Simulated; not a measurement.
**Bi: one candidate of a structure search**

The task: take a trial cell of Bi to zero force and stress.

Method: DFT PBE, scalar-relativistic, plane waves, PAW.

**1. The structure to begin with**

Symmetry: P4/mmm, No. 123, tetragonal system. Conventional cell: a = 3.821 Å, b = 3.821 Å, c = 2.823 Å, α = 90.00°, β = 90.00°, γ = 90.00°. Bi (site symmetry 4/mmm) is surrounded by 2 Bi at 2.82 Å.

Structure file:

```cif
data_structure
_symmetry_space_group_name_H-M 'P4/mmm'
_symmetry_Int_Tables_number 123
_cell_length_a 3.8214
_cell_length_b 3.8214
_cell_length_c 2.8226
_cell_angle_alpha 90.000
_cell_angle_beta 90.000
_cell_angle_gamma 90.000
_cell_volume 41.22
loop_
_atom_site_label
_atom_site_type_symbol
_atom_site_symmetry_multiplicity
_atom_site_Wyckoff_symbol
_atom_site_fract_x
_atom_site_fract_y
_atom_site_fract_z
_atom_site_occupancy
Bi1 Bi 1 c 0.50000 0.50000 0.00000 1
```

Recipe of the guess: random cell by space group and Wyckoff sites (P4/mmm, No. 123). The dimensions are guesses.

**2. A first look at the guess**

input.yaml

```yaml
crystal:
  lattice:
    - [3.82136094, 0.0, 0.0]
    - [0.0, 3.82136094, 0.0]
    - [0.0, 0.0, 2.82258503]
  atoms:
    - { symbol: Bi, position: [0.5, 0.5, 0.0] }
basis:
  ecutwfc: 420
kpoints:
  mp_grid: { grid: [4, 4, 6] }
hamiltonian:
  xc: pbe
scf:
  occupations: { method: gaussian, width: 0.1 }
  lower_state_search: "off"
output:
  forces: true
  stress: true
  eigenvalues: true
```

Started as:

```console
$ dft run input.yaml --threads 1 --pin off --max-ram 2560MiB --backend cpu --events-out ev --progress --plain --runs-dir out
```

Standard output, cut to the lines that bear on the results:

```text
Warning: RAYON_NUM_THREADS=1 ignored (pool sized by the plan → 1); use --threads N
[...]
Pseudopotentials: kind: paw
Pseudopotential: Bi, paw, valence charge 15, recommended cutoff 420 eV (normal), Bi.paw
Functional definition: PBE
[...]
Crystal: 1 atoms, lattice volume = 41.218 Å³
Basis set: ecut = 420 eV, 785 PW (Γ), exchange–correlation on 54×54×40 points (8 copies of the dense FFT grid, shifted against one another)
Bands: 12, of which v1, the nominal top of the filled ones, is band 8 counted from 1 (7 counted from 0)
Symmetry: 16 space group operations
Space group: P4/mmm (ITA 123), of the structure as read, at distance tolerance 3.5e-5 Å
k-points: 24 of 96
[...]
SCF iter   1: F=—  HF=-12395.851861 eV  |F-HF|=—  |Δ(HF+E_count)|=         —  Δρ=6.80e-3  dr2=3.35e-2  ethr=1.77e-3  ⟨swp⟩=6.0  Hψ=1730  notcnv=0
[...]
SCF iter   6: F=-12395.839889 eV  HF=-12395.839889 eV  |F-HF|=3.69e-9  |Δ(HF+E_count)|=   9.27e-7  Δρ=6.57e-6  dr2=4.27e-8  ethr=6.67e-10  ⟨swp⟩=7.2  Hψ=1607  notcnv=0
[...]
SCF converged after 6 iterations
Free energy (F): -12395.839889 eV
[...]
E sigma→0 (E₀):  -12395.836494 eV
Entropy (-TS):   -0.006790 eV (-6.790 meV/atom)
Fermi energy:    7.413593 eV
[...]
--- Forces (eV/Å), atoms counted from 1 ---
  atom   1  Bi     0.00000000     0.00000000     0.00000000
[...]
--- Stress (GPa, compression-positive) ---
       -5.829650       0.000000       0.000000
        0.000000      -5.829650       0.000000
        0.000000       0.000000      25.172624
  P = ⅓ Tr σ = 4.5044 GPa (45.044 kbar)
--- Band table (eV; the first three rows and the last of 24) ---
  k-point 0: bands = ["-15.6509", "-15.1696", "-15.1095", "-14.8960", "-14.8960", "-5.1006", "7.9352", "7.9352", "11.3067", "13.1227", "15.8498", "20.5237"]
[...]
```

Run time: 1.9 s. Hardware: 1 thread of Intel Xeon at 2.50GHz (Skylake/Cascade Lake), shared host; peak memory 0.3 GiB.

Read-out: pressure 4.5 GPa, largest force 0.00 eV/Å, gap on this mesh none (metal). A cheap, loose relaxation comes first.

**3. A loose first relaxation**

input.yaml: that of step 2 with these lines changed.

```diff
@@ -20 +20,6 @@
   eigenvalues: true
+relax:
+  adjacent_minimum: "off"
+  f_tol: 0.04
+  max_steps: 70
+  cell: { stress_tol: 0.4 }
```

Started as:

```console
$ dft run input.yaml --threads 1 --pin off --max-ram 2560MiB --backend cpu --events-out ev --progress --plain --runs-dir out
```

Standard output:

```text
Warning: RAYON_NUM_THREADS=1 ignored (pool sized by the plan → 1); use --threads N
Engine: dft, x86_64-unknown-linux-gnu
[... 3 set-up lines as earlier in the session ...]
  parameter kappa = 0.804
  parameter beta = 0.06672455060314922
  exchange = pbe_x(kappa = kappa, mu = beta*pi^2/3)
  correlation = pbe_c(beta = beta)
Crystal: 1 atoms, lattice volume = 41.218 Å³
Basis set: ecut = 420 eV, 785 PW (Γ), exchange–correlation on 54×54×40 points (8 copies of the dense FFT grid, shifted against one another)
Bands: 12, of which v1, the nominal top of the filled ones, is band 8 counted from 1 (7 counted from 0)
[... 2 set-up lines as earlier in the session ...]
k-points: 24 of 96
Non-local potential: Bi, projectors of the file, l = 0: 2, l = 1: 2, l = 2: 2, l = 3: 2
PAW form: soft (Blöchl's): semilocal exchange-correlation on the pseudo side does not see the compensation charge
PAW one-centre angular grid: Bi, 590 points (default); XC on 64 Gauss nodes
Initial density: superposition of atomic densities (neutral atoms: chi_scale 0, normalization atom), corrected by the library's trained network
Initial wavefunctions: pseudopotential atomic-orbital guess
Functional: x = pbe(κ = 0.804, μ = 0.2195149727645171), c = pbe(β = 0.06672455060314922)
SCF iter   1: F=—  HF=-12395.851861 eV  |F-HF|=—  |Δ(HF+E_count)|=         —  Δρ=6.80e-3  dr2=3.35e-2  ethr=1.77e-3  ⟨swp⟩=6.0  Hψ=1730  notcnv=0
preconditioner: auto → LDOS  [metal: Δε(μ)=0.088 eV  Ē_g=11.795 eV  σ=0.100 eV  W_gap=0.46  n_scr=6 (ndim 8)  ℏωp=12.9 eV  f_vac=0.044  D(μ)=1.29/eV (n_scr^D=10)  β→1.0]
SCF iter   2: F=—  HF=-12395.841412 eV  |F-HF|=—  |Δ(HF+E_count)|=   1.04e-2  Δρ=3.47e-3  dr2=5.66e-3  ethr=2.23e-4  ⟨swp⟩=3.0  Hψ=751  notcnv=0  defer=10
SCF iter   3: F=—  HF=-12395.839813 eV  |F-HF|=—  |Δ(HF+E_count)|=   1.60e-3  Δρ=6.95e-4  dr2=1.74e-4  ethr=3.77e-5  ⟨swp⟩=2.0  Hψ=448  notcnv=0  defer=10
SCF iter   4: F=—  HF=-12395.839874 eV  |F-HF|=—  |Δ(HF+E_count)|=   6.08e-5  Δρ=2.37e-4  dr2=3.09e-5  ethr=1.16e-6  ⟨swp⟩=2.0  Hψ=450  notcnv=0  defer=10
SCF iter   5: F=—  HF=-12395.839888 eV  |F-HF|=—  |Δ(HF+E_count)|=   1.38e-5  Δρ=4.67e-5  dr2=1.43e-6  ethr=2.06e-7  ⟨swp⟩=3.0  Hψ=471  notcnv=0  defer=10
SCF iter   6: F=-12395.839889 eV  HF=-12395.839889 eV  |F-HF|=3.76e-9  |Δ(HF+E_count)|=   9.28e-7  Δρ=6.57e-6  dr2=4.27e-8  ethr=6.67e-10  ⟨swp⟩=7.2  Hψ=1613  notcnv=0
SCF 1 converged in 6 iterations: F = -12395.839889 eV  dr2 = 4.27e-8
relax step   1: F+E_penalty+E_count = -12395.83988894 eV  Δ(F+E_penalty+E_count) = +0.000e0 eV  max|allowed force component| = 0.000e0 eV/Å  Δτ_max = 0.0000 Å  P = +4.504 GPa  Ω = 41.218 Å³  (6 SCF iters, dr2 threshold 1.00e-7 eV, accepted)
Crystal: 1 atoms, lattice volume = 41.994 Å³
Basis set: ecut = 420 eV, 817 PW (Γ), exchange–correlation on 54×54×40 points (8 copies of the dense FFT grid, shifted against one another)
Initial density: handed on by an earlier stage of this run
Initial wavefunctions: those handed on with the density
iter 1 solved again at ethr=2.45e-5 eV; its pass at ethr=3.10e-3 eV (dr2=3.68e-3 eV) is discarded
SCF iter   1: F=—  HF=-12396.100768 eV  |F-HF|=—  |Δ(HF+E_count)|=         —  Δρ=2.38e-3  dr2=3.79e-3  ethr=2.45e-5  ⟨swp⟩=1.8  Hψ=2630  notcnv=0
preconditioner: auto → LDOS  [insulator: Δε(μ)=0.270 eV  Ē_g=23.227 eV  σ=0.100 eV  W_gap=0.56  n_scr=6 (ndim 8)  ℏωp=22.2 eV  f_vac=0.026  D(μ)=1.12/eV (n_scr^D=6)  ε∞_Penn≈1.9  β→1.0]
SCF iter   2: F=—  HF=-12396.099321 eV  |F-HF|=—  |Δ(HF+E_count)|=   1.45e-3  Δρ=9.13e-4  dr2=2.18e-4  ethr=2.45e-5  ⟨swp⟩=2.0  Hψ=349  notcnv=0
SCF iter   3: F=—  HF=-12396.099386 eV  |F-HF|=—  |Δ(HF+E_count)|=   6.56e-5  Δρ=1.70e-4  dr2=1.39e-5  ethr=1.46e-6  ⟨swp⟩=2.1  Hψ=376  notcnv=0
SCF iter   4: F=—  HF=-12396.099371 eV  |F-HF|=—  |Δ(HF+E_count)|=   1.47e-5  Δρ=5.82e-5  dr2=1.00e-6  ethr=9.24e-8  ⟨swp⟩=2.2  Hψ=441  notcnv=0
SCF iter   5: F=-12396.099371 eV  HF=-12396.099371 eV  |F-HF|=9.11e-9  |Δ(HF+E_count)|=   1.94e-7  Δρ=8.40e-6  dr2=4.54e-8  ethr=6.67e-10  ⟨swp⟩=7.0  Hψ=1615  notcnv=0
SCF 2 converged in 5 iterations: F = -12396.099371 eV  dr2 = 4.54e-8
relax step   2: F+E_penalty+E_count = -12396.09937120 eV  Δ(F+E_penalty+E_count) = -2.595e-1 eV  max|allowed force component| = 0.000e0 eV/Å  Δτ_max = 0.0000 Å  P = -0.023 GPa  Ω = 41.994 Å³  energy of the carried Pulay correction = -1.756e-4 eV  (5 SCF iters, dr2 threshold 1.00e-7 eV, accepted)
Crystal: 1 atoms, lattice volume = 39.126 Å³
Basis set: ecut = 420 eV, 759 PW (Γ), exchange–correlation on 54×54×40 points (8 copies of the dense FFT grid, shifted against one another)
iter 1 solved again at ethr=3.39e-5 eV; its pass at ethr=3.10e-3 eV (dr2=5.09e-3 eV) is discarded
SCF iter   1: F=—  HF=-12396.270055 eV  |F-HF|=—  |Δ(HF+E_count)|=         —  Δρ=2.71e-3  dr2=5.19e-3  ethr=3.39e-5  ⟨swp⟩=1.3  Hψ=2718  notcnv=0
preconditioner: auto → none  [metal: Δε(μ)=0.074 eV  Ē_g=23.420 eV  σ=0.100 eV  W_gap=0.38  n_scr=6 (ndim 8)  ℏωp=23.0 eV  f_vac=0.009  D(μ)=1.58/eV (n_scr^D=10)]
SCF iter   2: F=—  HF=-12396.267964 eV  |F-HF|=—  |Δ(HF+E_count)|=   2.09e-3  Δρ=8.76e-4  dr2=5.06e-4  ethr=3.39e-5  ⟨swp⟩=1.8  Hψ=314  notcnv=0
SCF iter   3: F=—  HF=-12396.267762 eV  |F-HF|=—  |Δ(HF+E_count)|=   2.02e-4  Δρ=9.76e-5  dr2=2.57e-6  ethr=3.37e-6  ⟨swp⟩=2.5  Hψ=425  notcnv=0
SCF iter   4: F=—  HF=-12396.267739 eV  |F-HF|=—  |Δ(HF+E_count)|=   2.26e-5  Δρ=3.47e-5  dr2=3.61e-7  ethr=6.67e-10  ⟨swp⟩=7.8  Hψ=1698  notcnv=0
SCF iter   5: F=-12396.267740 eV  HF=-12396.267740 eV  |F-HF|=1.98e-9  |Δ(HF+E_count)|=   2.71e-7  Δρ=4.47e-6  dr2=4.01e-9  ethr=6.67e-10  ⟨swp⟩=6.0  Hψ=1378  notcnv=0
SCF 3 converged in 5 iterations: F = -12396.267740 eV  dr2 = 4.01e-9
relax step   3: F+E_penalty+E_count = -12396.26773953 eV  Δ(F+E_penalty+E_count) = -1.684e-1 eV  max|allowed force component| = 0.000e0 eV/Å  Δτ_max = 0.0000 Å  P = -1.193 GPa  Ω = 39.126 Å³  energy of the carried Pulay correction = +2.538e-4 eV  (5 SCF iters, dr2 threshold 1.00e-7 eV, accepted)
Crystal: 1 atoms, lattice volume = 35.937 Å³
Basis set: ecut = 420 eV, 719 PW (Γ), exchange–correlation on 54×54×40 points (8 copies of the dense FFT grid, shifted against one another)
iter 1 solved again at ethr=8.45e-6 eV; its pass at ethr=3.10e-3 eV (dr2=1.27e-3 eV) is discarded
SCF iter   1: F=—  HF=-12396.338257 eV  |F-HF|=—  |Δ(HF+E_count)|=         —  Δρ=1.52e-3  dr2=1.28e-3  ethr=8.45e-6  ⟨swp⟩=1.6  Hψ=2652  notcnv=0
preconditioner: auto → none  [insulator: Δε(μ)=0.425 eV  Ē_g=23.685 eV  σ=0.100 eV  W_gap=0.80  n_scr=6 (ndim 8)  ℏωp=24.0 eV  f_vac=0.000  D(μ)=0.92/eV (n_scr^D=6)  ε∞_Penn≈2.0]
SCF iter   2: F=—  HF=-12396.337840 eV  |F-HF|=—  |Δ(HF+E_count)|=   4.17e-4  Δρ=5.19e-4  dr2=1.28e-4  ethr=8.45e-6  ⟨swp⟩=1.8  Hψ=317  notcnv=0
SCF iter   3: F=—  HF=-12396.337826 eV  |F-HF|=—  |Δ(HF+E_count)|=   1.39e-5  Δρ=9.20e-5  dr2=2.72e-6  ethr=8.51e-7  ⟨swp⟩=2.1  Hψ=353  notcnv=0
SCF iter   4: F=—  HF=-12396.337839 eV  |F-HF|=—  |Δ(HF+E_count)|=   1.24e-5  Δρ=1.03e-5  dr2=1.95e-8  ethr=6.67e-10  ⟨swp⟩=5.5  Hψ=1727  notcnv=0
SCF iter   5: F=-12396.337839 eV  HF=-12396.337839 eV  |F-HF|=6.09e-10  |Δ(HF+E_count)|=   2.28e-9  Δρ=2.34e-6  dr2=1.83e-9  ethr=1.30e-10  ⟨swp⟩=2.9  Hψ=1029  notcnv=0
SCF 4 converged in 5 iterations: F = -12396.337839 eV  dr2 = 1.83e-9
relax step   4: F+E_penalty+E_count = -12396.33783869 eV  Δ(F+E_penalty+E_count) = -7.010e-2 eV  max|allowed force component| = 0.000e0 eV/Å  Δτ_max = 0.0000 Å  P = +0.162 GPa  Ω = 35.937 Å³  energy of the carried Pulay correction = +7.896e-4 eV  (5 SCF iters, dr2 threshold 1.00e-7 eV, accepted)
Basis set: ecut = 420 eV, 719 PW (Γ), exchange–correlation on 48×48×48 points (8 copies of the dense FFT grid, shifted against one another)
Initial wavefunctions: pseudopotential atomic-orbital guess (no wavefunctions were taken with the density)
iter 1 solved again at ethr=2.98e-7 eV; its pass at ethr=3.10e-3 eV (dr2=4.48e-5 eV) is discarded
SCF iter   1: F=—  HF=-12396.336792 eV  |F-HF|=—  |Δ(HF+E_count)|=         —  Δρ=6.29e-4  dr2=4.75e-6  ethr=2.98e-7  ⟨swp⟩=3.6  Hψ=2544  notcnv=0
preconditioner: auto → none  [insulator: Δε(μ)=0.426 eV  Ē_g=23.685 eV  σ=0.100 eV  W_gap=0.81  n_scr=6 (ndim 8)  ℏωp=24.0 eV  f_vac=0.001  D(μ)=0.93/eV (n_scr^D=6)  ε∞_Penn≈2.0]
SCF iter   2: F=—  HF=-12396.337289 eV  |F-HF|=—  |Δ(HF+E_count)|=   4.97e-4  Δρ=3.13e-4  dr2=1.09e-6  ethr=3.17e-8  ⟨swp⟩=2.2  Hψ=461  notcnv=0
SCF iter   3: F=—  HF=-12396.337437 eV  |F-HF|=—  |Δ(HF+E_count)|=   1.48e-4  Δρ=2.43e-5  dr2=2.78e-8  ethr=7.24e-9  ⟨swp⟩=1.9  Hψ=326  notcnv=0
SCF iter   4: F=-12396.337438 eV  HF=-12396.337438 eV  |F-HF|=3.51e-9  |Δ(HF+E_count)|=   8.50e-7  Δρ=2.22e-6  dr2=5.15e-10  ethr=4.27e-12  ⟨swp⟩=5.4  Hψ=1590  notcnv=0
SCF 5 converged in 4 iterations: F = -12396.337438 eV  dr2 = 5.15e-10
relax step   5: F+E_penalty+E_count = -12396.33743819 eV  Δ(F+E_penalty+E_count) = +4.005e-4 eV  max|allowed force component| = 0.000e0 eV/Å  Δτ_max = 0.0000 Å  P = +0.162 GPa  Ω = 35.937 Å³  stress off target by 3.18e-1 GPa  SCF on the basis re-selected at this cell (its energy is not comparable with the rows above)  (4 SCF iters)
basis re-selected at this cell: Δ(F+E_penalty+E_count) = +4.005e-4 eV, ΔP = +0.000 GPa vs the last step (what re-selecting the basis moved, of the pressure what is left beyond the Pulay correction that the steps carried, after the strain that the cell walked since its last selection, with what the two solves' SCF thresholds leave and, on support functions, any second-order correction that the steps lacked; it is no measure of the basis error at this ecutwfc). The dense FFT grid was sized anew with the basis: this SCF ran on 24×24×24 points, the steps before it on 27×27×20, so part of this shift can come from that change (see relax.cell in the input reference). This SCF's stress stands 3.18e-1 GPa from its target on what of the cell is left free (relax.cell.stress_tol is 4.00e-1 GPa) and its largest allowed force component is 0.00e0 eV/Å (relax.f_tol is 4.00e-2 eV/Å): within both
SCF converged after 4 iterations
Free energy (F): -12396.337438 eV
Harris-Foulkes:  -12396.337438 eV  (|F-HF|=3.51e-9)
Internal energy: -12396.332800 eV  (E = F + TS)
E sigma→0 (E₀):  -12396.335119 eV
Entropy (-TS):   -0.004639 eV (-4.639 meV/atom)
Fermi energy:    9.356663 eV
--- Per-component energies (eV) ---
  E_band       = -113.657141
  E_kinetic    = 301.820099
  E_local      = -1563.404958  (includes V_loc(G=0)·N_el)
  E_nonlocal   = 559.665046
  E_hartree    = 509.060087
  E_xc         = -150.874864
  E_vxc        = -143.712356  (∫ρ·V_xc dr)
  E_paw        = -10663.212071  (= ΣΔE_a)
  E_vpaw       = -286.144433  (= ΣTr[D̂ρ^β])
  E_aug_tail   = -0.000439  (compensation charges beyond the density's cutoff)
  E_ewald      = -1389.385699
  E_smearing   = -0.004639  (= −TS)
  E_closure    = 0.000000  (closes the sum)
  Σ components = -12396.337438   (vs F -12396.337438, Δ=0.00e0)
--- Forces (eV/Å), atoms counted from 1 ---
  atom   1  Bi     0.00000000     0.00000000     0.00000000
  max |Σ_I F_I| component: 3.79e-29 eV/Å
--- Stress (GPa, compression-positive) ---
        0.318356       0.000000       0.000000
        0.000000       0.318356       0.000000
        0.000000       0.000000      -0.150123
  P = ⅓ Tr σ = 0.1622 GPa (1.622 kbar)
--- Band table (eV; the first three rows and the last of 24) ---
  k-point 0: bands = ["-13.6022", "-13.4999", "-13.2860", "-13.2286", "-13.2286", "-3.4896", "11.6900", "11.6900", "13.9490", "15.0435", "16.4418", "18.3221"]
  k-point 1: bands = ["-13.5015", "-13.4949", "-13.2831", "-13.2617", "-13.2617", "-3.0905", "10.4438", "12.1338", "12.1338", "15.5411", "16.7567", "22.2525"]
  k-point 2: bands = ["-13.4851", "-13.3271", "-13.3271", "-13.2995", "-13.2773", "-1.9950", "6.4708", "13.2298", "13.2298", "16.6231", "17.7146", "21.4201"]
  k-point 23: bands = ["-13.4228", "-13.4228", "-13.3892", "-13.1951", "-13.0766", "1.8017", "7.3965", "8.4729", "8.4729", "14.6503", "14.6503", "15.1133"]
--- Relaxed structure (4 steps of the walk, 4 accepted, 1 SCFs on fresh bases) ---
  F+E_penalty+E_count = -12396.33743819 eV   max|allowed force component| = 0.000e0 eV/Å   (the final SCF, on the basis selected at the relaxed cell)
  cell:  # Å, volume = 35.9372 Å³
    - [3.3953797152940113, 1.7044626203522585e-33, 0.0]
    - [3.408925240704517e-33, 3.3953797152940113, 0.0]
    - [0.0, 0.0, 3.117218238106384]
  atoms:
    - { symbol: Bi, position: [0.5, 0.5, 0.0] }
```

Wall time 10 s (1 thread of Intel Xeon at 2.50GHz (Skylake/Cascade Lake), shared host); peak memory 0.32 GiB.

Step by step:

```csv
step,E - E(step 1) (eV/cell),largest force component (eV/Å),pressure (GPa),volume (Å³)
1,0.0000,0.0000,4.50,41.22
2,-0.2595,0.0000,-0.02,41.99
3,-0.4279,0.0000,-1.19,39.13
4,-0.4979,0.0000,0.16,35.94
5,-0.4975,0.0000,0.16,35.94
```

Step 1 is the start. Step 5 repeats the geometry before it on a plane-wave basis chosen anew for that cell, so its energy need not be comparable with the rows above.

|  | before | after | change |
| --- | --- | --- | --- |
| a (Å) | 3.821 | 3.395 | -11.1 % |
| b (Å) | 3.821 | 3.395 | -11.1 % |
| c (Å) | 2.823 | 3.117 | +10.4 % |
| volume (Å³/atom) | 41.22 | 35.94 | -12.8 % |
| shortest distance (Å) | 2.823 | 3.117 | +10.4 % |
| space group (0.01 Å) | P4/mmm | P4/mmm | same |

Forces and stress were held to the start's 16 operations: a distortion of lower symmetry was not tested.

**4. Coarse relaxation, continued**

The end of the coarse run is made exact in the group found at a tolerance of 0.06 Å and reduced to its primitive cell.

input.yaml: that of step 3 with these lines changed.

```diff
@@ -2,5 +2,5 @@
   lattice:
-    - [3.82136094, 0.0, 0.0]
-    - [0.0, 3.82136094, 0.0]
-    - [0.0, 0.0, 2.82258503]
+    - [3.3953797153, 0.0, 0.0]
+    - [0.0, 3.3953797153, 0.0]
+    - [0.0, 0.0, 3.1172182381]
   atoms:
@@ -10,3 +10,3 @@
 kpoints:
-  mp_grid: { grid: [4, 4, 6] }
+  mp_grid: { grid: [6, 6, 6] }
 hamiltonian:
```

Started as:

```console
$ dft run input.yaml --threads 1 --pin off --max-ram 2560MiB --backend cpu --events-out ev --progress --plain --runs-dir out
```

Standard output, cut to the lines that bear on the results:

```text
[...]
relax step   4: F+E_penalty+E_count = -12396.56853232 eV  Δ(F+E_penalty+E_count) = +1.536e-4 eV  max|allowed force component| = 0.000e0 eV/Å  Δτ_max = 0.0000 Å  P = +0.026 GPa  Ω = 35.243 Å³  stress off target by 2.80e-1 GPa  SCF on the basis re-selected at this cell (its energy is not [...]
SCF converged after 4 iterations
Free energy (F): -12396.568532 eV
[...]
E sigma→0 (E₀):  -12396.567800 eV
Entropy (-TS):   -0.001465 eV (-1.465 meV/atom)
Fermi energy:    9.877902 eV
[...]
--- Forces (eV/Å), atoms counted from 1 ---
  atom   1  Bi    -0.00000000     0.00000000     0.00000000
[...]
--- Stress (GPa, compression-positive) ---
       -0.100045       0.000000       0.000000
        0.000000      -0.100045       0.000000
        0.000000       0.000000       0.279578
  P = ⅓ Tr σ = 0.0265 GPa (0.265 kbar)
--- Band table (eV; the first three rows and the last of 40) ---
  k-point 0: bands = ["-13.2163", "-13.2107", "-12.9192", "-12.9180", "-12.9180", "-3.2413", "12.7470", "12.7470", "12.8446", "15.9007", "17.4043", "17.4655"]
[...]
--- Relaxed structure (3 steps of the walk, 3 accepted, 1 SCFs on fresh bases) ---
  F+E_penalty+E_count = -12396.56853232 eV   max|allowed force component| = 0.000e0 eV/Å   (the final SCF, on the basis selected at the relaxed cell)
  cell:  # Å, volume = 35.2435 Å³
    - [3.282828658554072, 5.944775440322018e-34, 0.0]
    - [5.944775440322018e-34, 3.282828658554072, 0.0]
    - [0.0, 0.0, 3.270260552393694]
  atoms:
    - { symbol: Bi, position: [0.5, 0.5, 0.0] }
```

Run time: 12 s. Hardware: 1 thread of Intel Xeon at 2.50GHz (Skylake/Cascade Lake), shared host; peak memory 0.32 GiB.

[end of part 1 of 2]
